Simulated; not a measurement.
# AcTe (zincblende): from the first guess to the electronic structure

What volume does AcTe (zincblende) take, and is it a metal or an insulator at this level? The pressure is brought towards zero step by step, and the electronic structure follows. The cell was built by placing the elements on the sites of a structure type; the runs don't test whether it is the stable form.

Program: an electronic-structure code. Level of theory: DFT PBE, scalar-relativistic, plane waves, PAW. These are calculated values, not measurements.

3 further runs of the same task are left out: 1 that didn't finish, 2 set aside as unsound or not needed.

**1. The structure to begin with**

It takes space group F-43m (No. 216, cubic). Conventional cell: a = 7.755 Å, b = 7.755 Å, c = 7.755 Å, α = 90.00°, β = 90.00°, γ = 90.00°. Around Ac (site symmetry -43m) lie 4 Te at 3.36 Å. Around Te (site symmetry -43m) lie 4 Ac at 3.36 Å.

Coordinates:

```cif
data_structure
_symmetry_space_group_name_H-M 'F-43m'
_symmetry_Int_Tables_number 216
_cell_length_a 7.7546
_cell_length_b 7.7546
_cell_length_c 7.7546
_cell_angle_alpha 90.000
_cell_angle_beta 90.000
_cell_angle_gamma 90.000
_cell_volume 466.31
loop_
_atom_site_label
_atom_site_type_symbol
_atom_site_symmetry_multiplicity
_atom_site_Wyckoff_symbol
_atom_site_fract_x
_atom_site_fract_y
_atom_site_fract_z
_atom_site_occupancy
Ac1 Ac 4 a 0.00000 0.00000 0.00000 1
Te1 Te 4 d 0.25000 0.25000 0.75000 1
```

**2. At the starting volume (PBE, 4×4×4 mesh)**

The input, input.yaml:

```yaml
crystal:
  lattice:
    - [0.0, 3.8773028337, 3.8773028337]
    - [3.8773028337, 0.0, 3.8773028337]
    - [3.8773028337, 3.8773028337, 0.0]
  atoms:
    - { symbol: Ac, position: [0.0, 0.0, 0.0] }
    - { symbol: Te, position: [0.25, 0.25, 0.25] }
basis:
  ecutwfc: 600
  ecutrho_ratio: 5
kpoints:
  mp_grid: { grid: [4, 4, 4] }
hamiltonian:
  xc: pbe
scf:
  occupations: { method: gaussian, width: 0.05 }
output:
  forces: true
  stress: true
  eigenvalues: true
```

On the command line:

```console
> dft run input.yaml --threads 2 --pin off --max-ram 3072MiB --backend cpu --events-out ev --progress --plain --runs-dir out
```

What it wrote (excerpt; [...] marks lines left out):

```text
Warning: RAYON_NUM_THREADS=2 ignored (pool sized by the plan → 2); use --threads N
[...]
Pseudopotentials: kind: paw
Pseudopotential: Ac, paw, valence charge 21, recommended cutoff 590 eV (normal), Ac.paw
Pseudopotential: Te, paw, valence charge 16, recommended cutoff 420 eV (normal), Te.paw
Functional definition: PBE
[...]
Crystal: 2 atoms, lattice volume = 116.579 Å³
Basis set: ecut = 600 eV, 3839 PW (Γ), exchange–correlation on 100×100×100 points (8 copies of the dense FFT grid, shifted against one another)
Bands: 23, of which v1, the nominal top of the filled ones, is band 19 counted from 1 (18 counted from 0)
Symmetry: 24 space group operations
Space group: F-43m (ITA 216), of the structure as read, at distance tolerance 4.9e-5 Å
k-points: 8 of 64 (time reversal used)
[...]
SCF iter   1: F=—  HF=-23017.254211 eV  |F-HF|=—  |Δ(HF+E_count)|=         —  Δρ=3.36e-2  dr2=2.72e0  ethr=3.10e-3  ⟨swp⟩=12.2  Hψ=1235  notcnv=0
[...]
SCF iter  10: F=-23016.347025 eV  HF=-23016.347025 eV  |F-HF|=7.52e-8  |Δ(HF+E_count)|=   7.41e-7  Δρ=5.46e-6  dr2=5.17e-8  ethr=2.70e-10  ⟨swp⟩=12.1  Hψ=1160  notcnv=0
[...]
SCF converged after 10 iterations
Free energy (F): -23016.347025 eV
[...]
E sigma→0 (E₀):  -23016.342588 eV
Entropy (-TS):   -0.008875 eV (-4.437 meV/atom)
Fermi energy:    7.205328 eV
[...]
--- Forces (eV/Å), atoms counted from 1 ---
  atom   1  Ac     0.00000000    -0.00000000     0.00000000
  atom   2  Te    -0.00000000     0.00000000     0.00000000
[...]
--- Stress (GPa, compression-positive) ---
       -2.804697      -0.000000      -0.000000
       -0.000000      -2.804697       0.000000
       -0.000000       0.000000      -2.804697
  P = ⅓ Tr σ = -2.8047 GPa (-28.047 kbar)
--- Band table (eV; the first three rows and the last of 8) ---
  k-point 0: bands = ["-69.1278", "-69.1278", "-69.1131", "-69.1131", "-69.1131", "-30.1614", "-30.1614", "-30.1614", "-30.1528", "-30.1528", "-29.8008", "-9.4248", "-9.4248", "-9.4248", "-4.5770", "3.6834", "3.6834", "3.6834", "6.3470", "8.1760", "8.1760", "9.6790", "9.6790"]
[...]
```

It took 3.1 s on 2 threads of Arm Neoverse V1, shared host; peak memory 0.55 GiB.

Read off: volume 58.289 Å³/atom, pressure -2.80 GPa, no gap.

**3. Next volume: 57.199 Å³/atom (PBE, 4×4×4 mesh)**

Edit input.yaml of step 2 so:

```diff
@@ -2,5 +2,5 @@
   lattice:
-    - [0.0, 3.8773028337, 3.8773028337]
-    - [3.8773028337, 0.0, 3.8773028337]
-    - [3.8773028337, 3.8773028337, 0.0]
+    - [0.0, 3.8529847241, 3.8529847241]
+    - [3.8529847241, 0.0, 3.8529847241]
+    - [3.8529847241, 3.8529847241, 0.0]
   atoms:
```

On the command line:

```console
> dft run input.yaml --threads 2 --pin off --max-ram 3072MiB --backend cpu --events-out ev --progress --plain --runs-dir out
```

What it wrote (excerpt; [...] marks lines left out):

```text
Warning: RAYON_NUM_THREADS=2 ignored (pool sized by the plan → 2); use --threads N
[...]
[... 4 set-up lines as earlier in the session ...]
[...]
Crystal: 2 atoms, lattice volume = 114.399 Å³
Basis set: ecut = 600 eV, 3839 PW (Γ), exchange–correlation on 100×100×100 points (8 copies of the dense FFT grid, shifted against one another)
Bands: 23, of which v1, the nominal top of the filled ones, is band 19 counted from 1 (18 counted from 0)
[... 2 set-up lines as earlier in the session ...]
k-points: 8 of 64 (time reversal used)
[...]
SCF iter   1: F=—  HF=-23017.296918 eV  |F-HF|=—  |Δ(HF+E_count)|=         —  Δρ=3.40e-2  dr2=2.71e0  ethr=3.10e-3  ⟨swp⟩=11.9  Hψ=1235  notcnv=0
[...]
SCF iter  10: F=-23016.382623 eV  HF=-23016.382623 eV  |F-HF|=5.92e-8  |Δ(HF+E_count)|=   6.94e-7  Δρ=5.27e-6  dr2=5.55e-8  ethr=2.70e-10  ⟨swp⟩=12.1  Hψ=1180  notcnv=0
[...]
SCF converged after 10 iterations
Free energy (F): -23016.382623 eV
[...]
E sigma→0 (E₀):  -23016.378208 eV
Entropy (-TS):   -0.008831 eV (-4.416 meV/atom)
Fermi energy:    7.376899 eV
[...]
--- Forces (eV/Å), atoms counted from 1 ---
  atom   1  Ac     0.00000000    -0.00000000     0.00000000
  atom   2  Te    -0.00000000     0.00000000    -0.00000000
[...]
--- Stress (GPa, compression-positive) ---
       -2.421017       0.000000      -0.000000
        0.000000      -2.421017      -0.000000
       -0.000000      -0.000000      -2.421017
  P = ⅓ Tr σ = -2.4210 GPa (-24.210 kbar)
--- Band table (eV; the first three rows and the last of 8) ---
  k-point 0: bands = ["-68.8854", "-68.8854", "-68.8707", "-68.8707", "-68.8707", "-29.9939", "-29.9939", "-29.9939", "-29.9847", "-29.9847", "-29.5666", "-9.2009", "-9.2009", "-9.2009", "-4.4371", "3.8261", "3.8261", "3.8261", "6.5434", "8.3694", "8.3694", "9.8868", "9.8868"]
[...]
```

It took 3 s on 2 threads of Arm Neoverse V1, shared host; peak memory 0.54 GiB.

In short: volume 57.199 Å³/atom, pressure -2.42 GPa, a metal on this mesh.

**4. Next volume: 54.339 Å³/atom (PBE, 4×4×4 mesh)**

Edit input.yaml of step 3 so:

```diff
@@ -2,5 +2,5 @@
   lattice:
-    - [0.0, 3.8529847241, 3.8529847241]
-    - [3.8529847241, 0.0, 3.8529847241]
-    - [3.8529847241, 3.8529847241, 0.0]
+    - [0.0, 3.7876672799, 3.7876672799]
+    - [3.7876672799, 0.0, 3.7876672799]
+    - [3.7876672799, 3.7876672799, 0.0]
   atoms:
```

On the command line:

```console
> dft run input.yaml --threads 2 --pin off --max-ram 3072MiB --backend cpu --events-out ev --progress --plain --runs-dir out
```

What it wrote (excerpt; [...] marks lines left out):

```text
Warning: RAYON_NUM_THREADS=2 ignored (pool sized by the plan → 2); use --threads N
[...]
[... 4 set-up lines as earlier in the session ...]
[...]
Crystal: 2 atoms, lattice volume = 108.679 Å³
Basis set: ecut = 600 eV, 3695 PW (Γ), exchange–correlation on 96×96×96 points (8 copies of the dense FFT grid, shifted against one another)
Bands: 23, of which v1, the nominal top of the filled ones, is band 19 counted from 1 (18 counted from 0)
[... 1 set-up line as earlier in the session ...]
Space group: F-43m (ITA 216), of the structure as read, at distance tolerance 4.8e-5 Å
k-points: 8 of 64 (time reversal used)
[...]
SCF iter   1: F=—  HF=-23017.382080 eV  |F-HF|=—  |Δ(HF+E_count)|=         —  Δρ=3.50e-2  dr2=2.69e0  ethr=3.10e-3  ⟨swp⟩=12.4  Hψ=1251  notcnv=0
[...]
SCF iter  10: F=-23016.448061 eV  HF=-23016.448061 eV  |F-HF|=3.30e-8  |Δ(HF+E_count)|=   1.11e-6  Δρ=4.16e-6  dr2=1.97e-8  ethr=2.70e-10  ⟨swp⟩=13.4  Hψ=1168  notcnv=0
[...]
SCF converged after 10 iterations
Free energy (F): -23016.448061 eV
[...]
E sigma→0 (E₀):  -23016.443594 eV
Entropy (-TS):   -0.008934 eV (-4.467 meV/atom)
Fermi energy:    7.856514 eV
[...]
--- Forces (eV/Å), atoms counted from 1 ---
  atom   1  Ac     0.00000000    -0.00000000     0.00000000
  atom   2  Te    -0.00000000    -0.00000000     0.00000000
[...]
--- Stress (GPa, compression-positive) ---
       -1.185328       0.000000      -0.000000
        0.000000      -1.185328      -0.000000
       -0.000000      -0.000000      -1.185328
  P = ⅓ Tr σ = -1.1853 GPa (-11.853 kbar)
--- Band table (eV; the first three rows and the last of 8) ---
  k-point 0: bands = ["-68.2085", "-68.2085", "-68.1941", "-68.1941", "-68.1941", "-29.5237", "-29.5237", "-29.5237", "-29.5130", "-29.5130", "-28.9144", "-8.5782", "-8.5782", "-8.5782", "-4.0436", "4.2289", "4.2289", "4.2289", "7.0917", "8.9087", "8.9087", "10.4624", "10.4624"]
[...]
```

Wall time 2.9 s (2 threads of Arm Neoverse V1, shared host); peak memory 0.52 GiB.

Result: volume 54.339 Å³/atom, pressure -1.19 GPa, no gap.

**5. Next volume: 52.204 Å³/atom (PBE, 4×4×4 mesh)**

Edit input.yaml of step 4 so:

```diff
@@ -2,5 +2,5 @@
   lattice:
-    - [0.0, 3.7876672799, 3.7876672799]
-    - [3.7876672799, 0.0, 3.7876672799]
-    - [3.7876672799, 3.7876672799, 0.0]
+    - [0.0, 3.7373846995, 3.7373846995]
+    - [3.7373846995, 0.0, 3.7373846995]
+    - [3.7373846995, 3.7373846995, 0.0]
   atoms:
```

On the command line:

```console
> dft run input.yaml --threads 2 --pin off --max-ram 3072MiB --backend cpu --events-out ev --progress --plain --runs-dir out
```

What it wrote (excerpt; [...] marks lines left out):

```text
Warning: RAYON_NUM_THREADS=2 ignored (pool sized by the plan → 2); use --threads N
[...]
[... 4 set-up lines as earlier in the session ...]
[...]
Crystal: 2 atoms, lattice volume = 104.408 Å³
Basis set: ecut = 600 eV, 3479 PW (Γ), exchange–correlation on 96×96×96 points (8 copies of the dense FFT grid, shifted against one another)
Bands: 23, of which v1, the nominal top of the filled ones, is band 19 counted from 1 (18 counted from 0)
[... 1 set-up line as earlier in the session ...]
Space group: F-43m (ITA 216), of the structure as read, at distance tolerance 4.7e-5 Å
k-points: 8 of 64 (time reversal used)
[...]
SCF iter   1: F=—  HF=-23017.413564 eV  |F-HF|=—  |Δ(HF+E_count)|=         —  Δρ=3.58e-2  dr2=2.68e0  ethr=3.10e-3  ⟨swp⟩=12.1  Hψ=1246  notcnv=0
[...]
SCF iter  10: F=-23016.464438 eV  HF=-23016.464438 eV  |F-HF|=3.61e-8  |Δ(HF+E_count)|=   1.28e-6  Δρ=4.33e-6  dr2=2.92e-8  ethr=2.70e-10  ⟨swp⟩=14.2  Hψ=1217  notcnv=0
[...]
SCF converged after 10 iterations
Free energy (F): -23016.464438 eV
[...]
E sigma→0 (E₀):  -23016.459826 eV
Entropy (-TS):   -0.009224 eV (-4.612 meV/atom)
Fermi energy:    8.245674 eV
[...]
--- Forces (eV/Å), atoms counted from 1 ---
  atom   1  Ac     0.00000000    -0.00000000    -0.00000000
  atom   2  Te    -0.00000000     0.00000000    -0.00000000
[...]
--- Stress (GPa, compression-positive) ---
       -0.001302      -0.000000      -0.000000
       -0.000000      -0.001302       0.000000
       -0.000000       0.000000      -0.001302
  P = ⅓ Tr σ = -0.0013 GPa (-0.013 kbar)
--- Band table (eV; the first three rows and the last of 8) ---
  k-point 0: bands = ["-67.6612", "-67.6612", "-67.6471", "-67.6471", "-67.6471", "-29.1410", "-29.1410", "-29.1410", "-29.1289", "-29.1289", "-28.3887", "-8.0775", "-8.0775", "-8.0775", "-3.7221", "4.5592", "4.5592", "4.5592", "7.5356", "9.3449", "9.3449", "10.9237", "10.9237"]
[...]
```

Run time: 2.7 s. Hardware: 2 threads of Arm Neoverse V1, shared host; peak memory 0.52 GiB.

Result: volume 52.204 Å³/atom, pressure 0.00 GPa, a metal on this mesh.

**6. The same volume on a finer mesh**

Edit input.yaml of step 5 so:

```diff
@@ -12,3 +12,3 @@
 kpoints:
-  mp_grid: { grid: [4, 4, 4] }
+  mp_grid: { grid: [8, 8, 8] }
 hamiltonian:
```

On the command line:

```console
> dft run input.yaml --threads 2 --pin off --max-ram 3072MiB --backend cpu --events-out ev --progress --plain --runs-dir out
```

What it wrote (excerpt; [...] marks lines left out):

```text
Warning: RAYON_NUM_THREADS=2 ignored (pool sized by the plan → 2); use --threads N
[...]
[... 4 set-up lines as earlier in the session ...]
[...]
Crystal: 2 atoms, lattice volume = 104.408 Å³
Basis set: ecut = 600 eV, 3479 PW (Γ), exchange–correlation on 96×96×96 points (8 copies of the dense FFT grid, shifted against one another)
Bands: 23, of which v1, the nominal top of the filled ones, is band 19 counted from 1 (18 counted from 0)
[... 2 set-up lines as earlier in the session ...]
k-points: 29 of 512 (time reversal used)
[...]
SCF iter   1: F=—  HF=-23017.438151 eV  |F-HF|=—  |Δ(HF+E_count)|=         —  Δρ=3.59e-2  dr2=2.68e0  ethr=3.10e-3  ⟨swp⟩=11.4  Hψ=4494  notcnv=0
[...]
SCF iter   8: F=-23016.491902 eV  HF=-23016.491902 eV  |F-HF|=2.18e-9  |Δ(HF+E_count)|=   1.09e-7  Δρ=2.70e-6  dr2=9.38e-9  ethr=2.70e-10  ⟨swp⟩=12.9  Hψ=4442  notcnv=0
[...]
SCF converged after 8 iterations
Free energy (F): -23016.491902 eV
[...]
E sigma→0 (E₀):  -23016.491160 eV
Entropy (-TS):   -0.001483 eV (-0.741 meV/atom)
Fermi energy:    8.307715 eV
[...]
--- Forces (eV/Å), atoms counted from 1 ---
  atom   1  Ac     0.00000000    -0.00000000    -0.00000000
  atom   2  Te    -0.00000000    -0.00000000     0.00000000
[...]
--- Stress (GPa, compression-positive) ---
       -0.014039       0.000000      -0.000000
        0.000000      -0.014039       0.000000
       -0.000000      -0.000000      -0.014039
  P = ⅓ Tr σ = -0.0140 GPa (-0.140 kbar)
--- Band table (eV; the first three rows and the last of 29) ---
  k-point 0: bands = ["-67.6716", "-67.6716", "-67.6569", "-67.6569", "-67.6569", "-29.1421", "-29.1421", "-29.1421", "-29.1303", "-29.1303", "-28.3977", "-8.0852", "-8.0852", "-8.0852", "-3.7247", "4.5566", "4.5566", "4.5566", "7.5303", "9.3413", "9.3413", "10.9181", "10.9181"]
[...]
```

It took 7.1 s on 2 threads of Arm Neoverse V1, shared host; peak memory 0.57 GiB.

In short: volume 52.204 Å³/atom, pressure -0.01 GPa, a metal on this mesh.

**7. The volume search in one table**

```tsv
step	level	mesh	relaxed	volume (Å³/atom)	pressure (GPa)
2	PBE	4×4×4	nothing	58.289	-2.80
3	PBE	4×4×4	nothing	57.199	-2.42
4	PBE	4×4×4	nothing	54.339	-1.19
5	PBE	4×4×4	nothing	52.204	0.00
6	PBE	8×8×8	nothing	52.204	-0.01
```

The cell before and after:

| cell as typed | before | after | change |
| --- | --- | --- | --- |
| a (Å) | 5.483 | 5.285 | -3.6 % |
| b (Å) | 5.483 | 5.285 | -3.6 % |
| c (Å) | 5.483 | 5.285 | -3.6 % |
| volume (Å³/atom) | 58.289 | 52.204 | -10.4 % |
| shortest distance (Å) | 3.358 | 3.237 | -3.6 % |
| space group | F-43m | F-43m | same |

(Part 1 of 2 ends here.)
